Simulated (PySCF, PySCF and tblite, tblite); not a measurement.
# C5H8O3: telling isomers apart by computed NMR

Can the signals of one isomer of C5H8O3 be assigned among several candidates?

Programs: PySCF 2.14.0 with density-fitted response routines of our own, and tblite 0.8.0. All values are computed, except where a source is named. Atoms count from 0 throughout.

## 1. The molecule as given

16 atoms, charge 0, multiplicity 1; geometry from: MMFF94s geometry. This is the first candidate.

Bonds of the start (Å): C0–H10 1.09, C0–H8 1.09, C0–H9 1.09, C0–O1 1.43, C2–C5 1.54, C2–H11 1.09, C2–O3 1.45, C4–C5 1.52, C4–H12 1.09, C4–H13 1.09, C5–C6 1.53, C5–H14 1.10, C6–H15 1.10, C6–O7 1.23, O1–C2 1.45, O3–C4 1.44.

## 2. GFN2-xTB relaxation, isomer A, conformer 1

The job: settings as JSON, then the geometry in Å.

```
{"job": {"xc": "GFN2-xTB", "basis": "xTB", "kind": "relax"}, "charge": 0, "multiplicity": 1}
C      2.363400     0.633500    -0.282100
O      0.993600     0.835600     0.086900
C      0.390800    -0.286400     0.772000
O      0.285600    -1.464500    -0.061800
C     -1.143000    -1.281000    -0.175800
C     -1.145700    -0.229800     0.922900
C     -1.871300     1.086100     0.644200
O     -3.091100     1.216700     0.596600
H      2.737100     1.564800    -0.709400
H      2.424000    -0.155000    -1.029100
H      2.955700     0.377900     0.592200
H      0.893600    -0.504800     1.713200
H     -1.407500    -0.923700    -1.175700
H     -1.694300    -2.194200     0.038500
H     -1.463900    -0.636200     1.892700
H     -1.234500     1.969900     0.512200
```

Run with:

```console
> OMP_NUM_THREADS=1 python ens_run.py task.json out
```

This one command runs the whole study; its stages follow in the order run.

The log of the run:

```text
step      E/eV     max force
  0    -732.54206    2.285
  1    -732.61074    2.924
  2    -732.67090    0.420
  3    -732.68540    0.410
  4    -732.71185    0.273
  5    -732.71745    0.193
  6    -732.72551    0.192
  7    -732.72936    0.162
  8    -732.73353    0.138
  9    -732.73593    0.098
 10    -732.73774    0.090
 11    -732.73926    0.112
 12    -732.74106    0.130
 13    -732.74284    0.123
 14    -732.74438    0.113
 15    -732.74563    0.091
 16    -732.74672    0.090
 17    -732.74771    0.081
 18    -732.74870    0.079
 19    -732.74984    0.092
 20    -732.75125    0.129
 21    -732.75274    0.121
 22    -732.75385    0.073
 23    -732.75449    0.062
 24    -732.75496    0.062
 25    -732.75547    0.075
 26    -732.75609    0.073
 27    -732.75681    0.069
 28    -732.75758    0.069
 29    -732.75834    0.060
 30    -732.75901    0.070
 31    -732.75957    0.065
 32    -732.76000    0.052
 33    -732.76032    0.039
 34    -732.76032    0.039
 35    -732.76044    0.031
 36    -732.76066    0.026
 37    -732.76072    0.039
 38    -732.76083    0.029
 39    -732.76093    0.022
 40    -732.76100    0.023
 41    -732.76108    0.021
 42    -732.76114    0.020
 43    -732.76122    0.022
 44    -732.76132    0.029
 45    -732.76147    0.037
 46    -732.76169    0.044
 47    -732.76194    0.044
 48    -732.76223    0.048
 49    -732.76251    0.049
 50    -732.76274    0.043
 51    -732.76292    0.041
 52    -732.76308    0.042
 53    -732.76326    0.039
 54    -732.76344    0.035
 55    -732.76358    0.032
 56    -732.76368    0.022
 57    -732.76375    0.025
 58    -732.76384    0.027
 59    -732.76396    0.033
 60    -732.76409    0.029
 61    -732.76423    0.031
 62    -732.76438    0.035
 63    -732.76454    0.035
 64    -732.76469    0.034
 65    -732.76484    0.029
 66    -732.76499    0.032
 67    -732.76517    0.030
 68    -732.76535    0.033
 69    -732.76550    0.031
 70    -732.76560    0.025
 71    -732.76570    0.026
 72    -732.76580    0.033
 73    -732.76592    0.044
 74    -732.76604    0.047
 75    -732.76621    0.042
 76    -732.76654    0.044
 77    -732.76685    0.052
 78    -732.76735    0.063
 79    -732.76782    0.057
 80    -732.76816    0.157
 81    -732.76866    0.072
 82    -732.76911    0.074
 83    -732.77011    0.187
 84    -732.77055    0.067
 85    -732.77119    0.057
 86    -732.77197    0.266
 87    -732.77270    0.073
 88    -732.77327    0.065
 89    -732.77200    0.579
 90    -732.77485    0.050
 91    -732.77545    0.052
 92    -732.77383    0.656
 93    -732.77683    0.056
 94    -732.77750    0.083
 95    -732.77771    0.552
 96    -732.77989    0.146
 97    -732.78061    0.124
 98    -732.78191    0.296
 99    -732.78254    0.084
100    -732.78323    0.051
101    -732.78465    0.106
102    -732.78510    0.052
103    -732.78545    0.075
104    -732.78586    0.057
105    -732.78625    0.071
106    -732.78670    0.050
107    -732.78712    0.057
108    -732.78764    0.054
109    -732.78812    0.076
110    -732.78862    0.053
111    -732.78902    0.081
112    -732.78948    0.048
113    -732.78987    0.042
114    -732.79022    0.038
115    -732.79046    0.040
116    -732.79063    0.026
117    -732.79072    0.045
118    -732.79080    0.031
119    -732.79089    0.026
120    -732.79105    0.027
121    -732.79115    0.033
122    -732.79133    0.042
123    -732.79150    0.036
124    -732.79173    0.039
125    -732.79195    0.041
126    -732.79217    0.033
127    -732.79237    0.034
128    -732.79254    0.041
129    -732.79270    0.032
130    -732.79286    0.065
131    -732.79303    0.069
132    -732.79316    0.046
133    -732.79322    0.025
134    -732.79324    0.018
135    -732.79327    0.012
136    -732.79329    0.011
137    -732.79332    0.013
138    -732.79334    0.020
139    -732.79336    0.016
140    -732.79341    0.027
141    -732.79350    0.029
142    -732.79363    0.037
143    -732.79380    0.038
144    -732.79393    0.035
145    -732.79399    0.109
146    -732.79410    0.029
147    -732.79415    0.018
148    -732.79423    0.015
149    -732.79428    0.013
150    -732.79432    0.016
151    -732.79435    0.028
152    -732.79437    0.023
153    -732.79439    0.032
154    -732.79441    0.018
155    -732.79442    0.014
156    -732.79444    0.009
157    -732.79445    0.006
158    -732.79445    0.005
159    -732.79446    0.005
160    -732.79446    0.006
161    -732.79446    0.004
162    -732.79446    0.003
```

Gain 0.252 eV; displacement 0.41 Å root mean square.

GFN2-xTB relaxation, isomer A, conformer 2:

The job: settings as JSON, then the geometry in Å.

```
{"job": {"xc": "GFN2-xTB", "basis": "xTB", "kind": "relax"}, "charge": 0, "multiplicity": 1}
C      2.290600     0.303200    -0.352200
O      1.158600    -0.523900    -0.628600
C      0.258700    -0.723000     0.481800
O     -0.557900    -1.908200     0.310000
C     -1.711300    -1.110100     0.002500
C     -1.015700     0.154700     0.487700
C     -1.020300     1.395100    -0.411800
O     -0.755900     2.545500    -0.039400
H      2.935700    -0.170800     0.392200
H      1.948800     1.282800     0.015200
H      2.841600     0.439800    -1.280200
H      0.769800    -0.754700     1.443000
H     -1.941600    -1.152600    -1.064800
H     -2.587300    -1.407900     0.566800
H     -1.318600     0.427400     1.514300
H     -1.302700     1.211600    -1.447700
```

The log of the run:

```text
step      E/eV     max force
  0    -732.44095    2.955
  1    -732.51527    3.757
  2    -732.59961    0.459
  3    -732.61637    0.419
  4    -732.64392    0.261
  5    -732.64935    0.201
  6    -732.65636    0.184
  7    -732.65967    0.155
  8    -732.66249    0.107
  9    -732.66374    0.077
 10    -732.66479    0.072
 11    -732.66572    0.080
 12    -732.66669    0.104
 13    -732.66757    0.101
 14    -732.66843    0.075
 15    -732.66928    0.078
 16    -732.67013    0.093
 17    -732.67096    0.078
 18    -732.67184    0.068
 19    -732.67286    0.078
 20    -732.67408    0.086
 21    -732.67546    0.080
 22    -732.67689    0.088
 23    -732.67812    0.085
 24    -732.67897    0.066
 25    -732.67955    0.068
 26    -732.68000    0.058
 27    -732.68052    0.064
 28    -732.68127    0.067
 29    -732.68229    0.083
 30    -732.68351    0.096
 31    -732.68483    0.093
 32    -732.68614    0.081
 33    -732.68746    0.080
 34    -732.68875    0.087
 35    -732.68983    0.079
 36    -732.69062    0.074
 37    -732.69121    0.077
 38    -732.69168    0.112
 39    -732.69216    0.045
 40    -732.69254    0.038
 41    -732.69254    0.038
 42    -732.69266    0.035
 43    -732.69316    0.054
 44    -732.69335    0.047
 45    -732.69370    0.050
 46    -732.69395    0.047
 47    -732.69433    0.042
 48    -732.69464    0.041
 49    -732.69489    0.039
 50    -732.69507    0.032
 51    -732.69522    0.027
 52    -732.69535    0.026
 53    -732.69544    0.022
 54    -732.69550    0.018
 55    -732.69555    0.018
 56    -732.69560    0.022
 57    -732.69567    0.026
 58    -732.69577    0.023
 59    -732.69588    0.028
 60    -732.69602    0.026
 61    -732.69617    0.028
 62    -732.69632    0.029
 63    -732.69646    0.028
 64    -732.69659    0.026
 65    -732.69670    0.022
 66    -732.69680    0.027
 67    -732.69692    0.030
 68    -732.69705    0.029
 69    -732.69719    0.028
 70    -732.69732    0.029
 71    -732.69746    0.031
 72    -732.69762    0.038
 73    -732.69782    0.037
 74    -732.69806    0.044
 75    -732.69829    0.046
 76    -732.69850    0.039
 77    -732.69871    0.043
 78    -732.69890    0.036
 79    -732.69904    0.027
 80    -732.69914    0.024
 81    -732.69921    0.023
 82    -732.69926    0.019
 83    -732.69930    0.018
 84    -732.69931    0.008
 85    -732.69932    0.008
 86    -732.69933    0.008
 87    -732.69934    0.009
 88    -732.69935    0.006
 89    -732.69936    0.006
 90    -732.69937    0.008
 91    -732.69938    0.009
 92    -732.69939    0.012
 93    -732.69940    0.013
 94    -732.69942    0.013
 95    -732.69943    0.013
 96    -732.69945    0.012
 97    -732.69947    0.010
 98    -732.69948    0.012
 99    -732.69949    0.012
100    -732.69950    0.010
101    -732.69951    0.007
102    -732.69952    0.010
103    -732.69953    0.014
104    -732.69955    0.013
105    -732.69957    0.010
106    -732.69959    0.011
107    -732.69961    0.014
108    -732.69963    0.020
109    -732.69965    0.019
110    -732.69967    0.009
111    -732.69968    0.008
112    -732.69969    0.008
113    -732.69969    0.007
114    -732.69970    0.004
115    -732.69970    0.003
```

Hardware: 1 thread of Intel Xeon 6975P-C, shared host.

Gain 0.259 eV; displacement 0.24 Å root mean square.

## 3. Shieldings, isomer A, conformer 1: PBE0/pcSseg-1 in methanol

The job: settings as JSON, then the geometry in Å.

```
{"job": {"xc": "PBE0", "basis": "pcSseg-1", "solvent": "methanol", "kind": "nmr", "pop": true}, "charge": 0, "multiplicity": 1}
C      2.306983     0.719668    -0.104561
O      0.929695     0.833259     0.205113
C      0.381415    -0.334057     0.693503
O      0.246390    -1.369151    -0.279056
C     -1.178717    -1.322014    -0.214441
C     -1.149208    -0.251965     0.891433
C     -1.766651     1.068774     0.542443
O     -2.508664     1.676135     1.258853
H      2.608809     1.689839    -0.490819
H      2.469019    -0.054538    -0.858645
H      2.885629     0.477641     0.793556
H      0.950646    -0.700453     1.566058
H     -1.615689    -0.993624    -1.161531
H     -1.599509    -2.285155     0.080288
H     -1.489231    -0.587137     1.870714
H     -1.478518     1.441721    -0.455383
```

The log of the run:

```text
coarse grid: 13648 points
cycle   1  E = -420.1936808019  dE =  1.347e+00  |g| = 9.958e-01  |ddm| = 3.491e+00
cycle   2  E = -419.8374764528  dE =  3.562e-01  |g| = 1.711e+00  |ddm| = 1.943e+00
cycle   3  E = -420.3665772595  dE = -5.291e-01  |g| = 1.823e-01  |ddm| = 1.388e+00
cycle   4  E = -420.3719907493  dE = -5.413e-03  |g| = 8.354e-02  |ddm| = 1.727e-01
cycle   5  E = -420.3731514136  dE = -1.161e-03  |g| = 1.439e-02  |ddm| = 5.543e-02
cycle   6  E = -420.3731912907  dE = -3.988e-05  |g| = 4.916e-03  |ddm| = 1.321e-02
cycle   7  E = -420.3731959551  dE = -4.664e-06  |g| = 1.060e-03  |ddm| = 3.583e-03
final grid: 132640 points
cycle   8  E = -420.4542861733  dE = -1.486e-05  |g| = 1.739e-02  |ddm| = 3.093e-02
cycle   9  E = -420.4541931269  dE =  9.305e-05  |g| = 2.874e-02  |ddm| = 2.742e-02
cycle  10  E = -420.4543394734  dE = -1.463e-04  |g| = 2.780e-03  |ddm| = 1.824e-02
cycle  11  E = -420.4543408720  dE = -1.399e-06  |g| = 3.424e-04  |ddm| = 1.732e-03
cycle  12  E = -420.4543408913  dE = -1.923e-08  |g| = 1.259e-04  |ddm| = 3.291e-04
cycle  13  E = -420.4543408946  dE = -3.305e-09  |g| = 2.111e-05  |ddm| = 1.027e-04
cycle  14  E = -420.4543408946  dE = -7.071e-11  |g| = 1.043e-05  |ddm| = 2.372e-05
converged SCF energy = -420.4543408946

GIAO shielding tensors (ppm)
atom      isotropic    diamagn.    paramagn.     s11        s22        s33       span
  0 C      130.774     244.205    -113.431     95.379    112.705    184.237     88.858
  1 O      258.512     400.216    -141.704    190.773    269.568    315.196    124.422
  2 C       77.449     242.946    -165.498     56.801     83.454     92.090     35.289
  3 O      268.887     400.121    -131.234    197.677    260.893    348.091    150.413
  4 C      120.160     246.288    -126.129     88.757    101.147    170.575     81.818
  5 C      133.835     256.526    -122.692    112.859    141.517    147.128     34.270
  6 C      -25.838     249.380    -275.218   -107.725    -63.001     93.211    200.935
  7 O     -341.226     396.814    -738.040   -970.583   -410.122    357.026   1327.609
  8 H       27.771      28.137      -0.367     23.836     25.691     33.785      9.948
  9 H       27.841      29.205      -1.364     23.370     26.530     33.623     10.253
 10 H       28.393      28.000       0.393     24.662     25.936     34.580      9.918
 11 H       25.964      30.746      -4.782     22.622     26.223     29.047      6.425
 12 H       26.629      29.256      -2.627     23.439     24.591     31.858      8.419
 13 H       26.637      28.559      -1.921     24.098     24.732     31.082      6.984
 14 H       28.131      31.905      -3.774     25.092     28.238     31.062      5.969
 15 H       21.298      29.246      -7.948     18.149     20.556     25.190      7.041
```

It took 23 s on 1 thread of Intel Xeon 6975P-C, shared host; peak memory 0.89 GiB.

This run: HOMO -7.51 eV, LUMO -0.89 eV; dipole 2.94 D.

The fields below are evaluated on a grid from the run's orbitals.

Frontier orbitals at PBE0/pcSseg-1, with the share of their density that lies nearest to each atom:

```csv
orbital,energy (eV),lies on
HOMO,-7.51,O7 49 %; H15 12 %; C5 11 %
LUMO,-0.89,C6 43 %; O7 31 %; H15 8 %
```

ELF in a plane through or near 6 of the atoms.

Ten even steps from ' ' (0.00) to '@' (1.00):
```
                                                        
                                                        
                                    ::::..              
                                ..==####**==            
                                ..++%%@@%%**::          
          ..--..      ..      ::==++######**::          
        ::%%@@++    --**==    ==++--##%%**==::          
        ++@@@@@@::::##%%%%..  --==++::++++::..          
        --%%@@%%==++**++##::  ::##%%**==::              
          ::====::++##**##----==++**++::                
          ..======++--++++------**%%**--                
          ..**%%%%++  ..++%%**::++++**--                
          ..**%%##::  ::**====##--..####++..            
            ..--..    ++%%%%####==@@@@@@@@##            
                      ==%%%%%%==..%%@@@@@@%%            
                      ..--==--    ==@@@@@@::            
                                    ----                
                                                        
                                                        
                                                        
```
The map spans 11.1 Å across and 9.7 Å up, centred on the molecule. Atoms in the plane (x, y in Å): C0 (-2.4, 0.2), O1 (-1.1, 0.6), O3 (0.0, -1.5), C4 (1.4, -1.1), C6 (1.5, 1.4), H13 (2.0, -1.9).

On the surface of density 0.002 e/bohr³ the electrostatic potential runs from -1.87 V near O7 to 1.30 V near H12.

## 4. Shieldings, isomer A, conformer 2: PBE0/pcSseg-1 in methanol

The job: settings as JSON, then the geometry in Å.

```
{"job": {"xc": "PBE0", "basis": "pcSseg-1", "solvent": "methanol", "kind": "nmr", "pop": false}, "charge": 0, "multiplicity": 1}
C      2.175557     0.356135    -0.318322
O      1.173584    -0.580559    -0.643353
C      0.271685    -0.821186     0.377943
O     -0.582794    -1.887365     0.048555
C     -1.742350    -1.050370     0.045060
C     -0.933272     0.171508     0.509984
C     -0.911143     1.346986    -0.409764
O     -0.993767     2.490338    -0.055778
H      2.732989     0.042869     0.571416
H      1.748713     1.350076    -0.142314
H      2.842512     0.391868    -1.176027
H      0.804599    -0.993195     1.330558
H     -2.170175    -0.961787    -0.957236
H     -2.497764    -1.406480     0.747801
H     -1.125301     0.486933     1.535440
H     -0.800669     1.073174    -1.475374
```

The log of the run:

```text
coarse grid: 13648 points
cycle   1  E = -420.1870382322  dE =  1.361e+00  |g| = 1.005e+00  |ddm| = 3.499e+00
cycle   2  E = -419.8082655567  dE =  3.788e-01  |g| = 1.749e+00  |ddm| = 2.003e+00
cycle   3  E = -420.3629942900  dE = -5.547e-01  |g| = 1.845e-01  |ddm| = 1.446e+00
cycle   4  E = -420.3686108786  dE = -5.617e-03  |g| = 8.550e-02  |ddm| = 1.785e-01
cycle   5  E = -420.3698240612  dE = -1.213e-03  |g| = 1.595e-02  |ddm| = 5.788e-02
cycle   6  E = -420.3698733421  dE = -4.928e-05  |g| = 5.289e-03  |ddm| = 1.486e-02
cycle   7  E = -420.3698787588  dE = -5.417e-06  |g| = 1.015e-03  |ddm| = 3.760e-03
final grid: 132640 points
cycle   8  E = -420.4509374810  dE = -1.562e-05  |g| = 1.703e-02  |ddm| = 3.098e-02
cycle   9  E = -420.4508411996  dE =  9.628e-05  |g| = 2.878e-02  |ddm| = 2.782e-02
cycle  10  E = -420.4509887883  dE = -1.476e-04  |g| = 2.633e-03  |ddm| = 1.860e-02
cycle  11  E = -420.4509900348  dE = -1.247e-06  |g| = 3.478e-04  |ddm| = 1.670e-03
cycle  12  E = -420.4509900542  dE = -1.935e-08  |g| = 1.306e-04  |ddm| = 3.491e-04
cycle  13  E = -420.4509900577  dE = -3.545e-09  |g| = 2.032e-05  |ddm| = 1.035e-04
cycle  14  E = -420.4509900578  dE = -6.855e-11  |g| = 9.602e-06  |ddm| = 2.247e-05
converged SCF energy = -420.4509900578

GIAO shielding tensors (ppm)
atom      isotropic    diamagn.    paramagn.     s11        s22        s33       span
  0 C      132.750     245.740    -112.990    103.307    111.335    183.609     80.302
  1 O      270.454     399.833    -129.379    221.205    279.985    310.172     88.967
  2 C       75.576     243.320    -167.744     55.394     76.521     94.812     39.418
  3 O      267.981     399.945    -131.964    190.374    267.159    346.409    156.035
  4 C      119.044     247.931    -128.887     87.292     99.957    169.883     82.591
  5 C      132.868     253.267    -120.399    107.228    141.756    149.620     42.392
  6 C      -29.113     248.522    -277.635   -110.397    -70.264     93.322    203.720
  7 O     -353.373     398.920    -752.293  -1001.561   -415.499    356.940   1358.501
  8 H       28.315      28.767      -0.453     24.774     25.849     34.321      9.547
  9 H       28.359      30.581      -2.222     23.606     27.857     33.615     10.009
 10 H       27.810      28.189      -0.380     23.924     25.585     33.920      9.996
 11 H       26.041      30.834      -4.793     23.154     26.462     28.507      5.353
 12 H       26.363      29.284      -2.921     23.265     24.397     31.426      8.161
 13 H       26.601      28.491      -1.890     24.074     24.799     30.929      6.855
 14 H       28.172      32.108      -3.937     25.291     28.705     30.520      5.229
 15 H       21.152      29.346      -8.194     18.019     20.705     24.731      6.712
```

Run time: 19 s. Hardware: 1 thread of Intel Xeon 6975P-C, shared host; peak memory 1 GiB.

In short: HOMO -7.39 eV, LUMO -1.01 eV; dipole 1.28 D.

(Part 1 of 4 ends here.)
